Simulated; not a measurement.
# YNbN2: from a guess to a relaxed structure, part 2 of 2

The task: take a trial cell of YNbN2 to zero force and stress.

DFT PBE, scalar-relativistic, plane waves, PAW. The steps go on from the part before.

### Step 5. Summary of results

What follows sums up all 2 parts. Changes of volume or cell count from the first structure of part 1.

```
                                                              quantity                                                                      value
                                symmetry at the end (tolerance 0.05 Å)                                               space group P4/mmm (No. 123)
                                                     conventional cell  a = 4.095 Å, b = 4.095 Å, c = 3.266 Å, α = 90.00°, β = 90.00°, γ = 90.00°
                                                                volume                                                              13.69 Å³/atom
energy over the elements (uncorrected; H, N, O, F and Cl as molecules)                                                              -1.21 eV/atom
                                                       gap on the mesh                                                               none (metal)
```

The space group P4/mmm (No. 123) is kept, and the volume per atom shrinks by 2.2 % from the first guess. A negative formation energy is needed for stability but isn't enough; other structures and compounds were not set against it here. No finished test with a distortion of lower symmetry is shown, so the end may be a saddle point. Other magnetic orders were not searched.

Run times: 5 of the runs behind this (inputs of 4 atoms; 1 unconverged or failed) lasted 3.8 s to 2.7 min of wall time each (median 21 s), on one thread of Intel Xeon at 2.5 GHz (Skylake/Cascade Lake). For example: PBE single point (2 runs), 3.8 to 7.9 s each; PBE cell relaxation (2 runs), 21 s to 2 min each. Each time covers all that its run computed. The hosts were shared, and the program was a development build.
